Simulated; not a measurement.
# Ga2AsN: the cost of one run

Method: reference: DFT, HSE06, plane waves, PAW.

2 further runs of the same task are left out: 2 that didn't finish.

## (1) The structure to begin with

Symmetry: P-4m2, No. 115, tetragonal system. Conventional cell: a = 3.604 Å, b = 3.604 Å, c = 5.064 Å, α = 90.00°, β = 90.00°, γ = 90.00°. N (site symmetry -4m2) is surrounded by 4 Ga at 2.06 Å. Around Ga (site symmetry 2mm) lie 2 N at 2.06 Å and 2 As at 2.36 Å. Around As (site symmetry -4m2) lie 4 Ga at 2.36 Å.

Structure file:

```
CELL_PARAMETERS angstrom
3.60393 0.00000 0.00000
0.00000 3.60393 0.00000
0.00000 0.00000 5.06377
ATOMIC_POSITIONS crystal
N 0.00000 0.00000 0.00000
Ga 0.00000 0.50000 0.80163
As 0.50000 0.50000 0.50000
Ga 0.50000 0.00000 0.19837
```

## (2) The reference run

Contents of input.yaml:

```yaml
crystal:
  lattice:
    - [3.6039325786, 0.0, 0.0]
    - [0.0, 3.6039325786, 0.0]
    - [0.0, 0.0, 5.0637693055]
  atoms:
    - { symbol: "N", position: [0.0, 0.0, 0.0] }
    - { symbol: Ga, position: [0.0, 0.5, 0.801627616] }
    - { symbol: As, position: [0.5, 0.5, 0.5] }
    - { symbol: Ga, position: [0.5, 0.0, 0.198372384] }
kpoints:
  mp_grid: { grid: [4, 4, 2] }
hamiltonian:
  xc: hse06
scf:
  occupations: { method: fermi_dirac, width: 0.02 }
  n_extra_bands: 5
output:
  forces: true
  stress: true
  eigenvalues: true
```

Launch:

```console
> dft run input.yaml --threads 4 --pin off --max-ram 3686MiB --backend cpu --events-out ev --progress --plain --runs-dir out
```

**Question.** How long does this run take on 4 threads of Arm Neoverse V2, shared host, and how much memory does it need?

About 13 s, with a peak of 0.94 GiB.
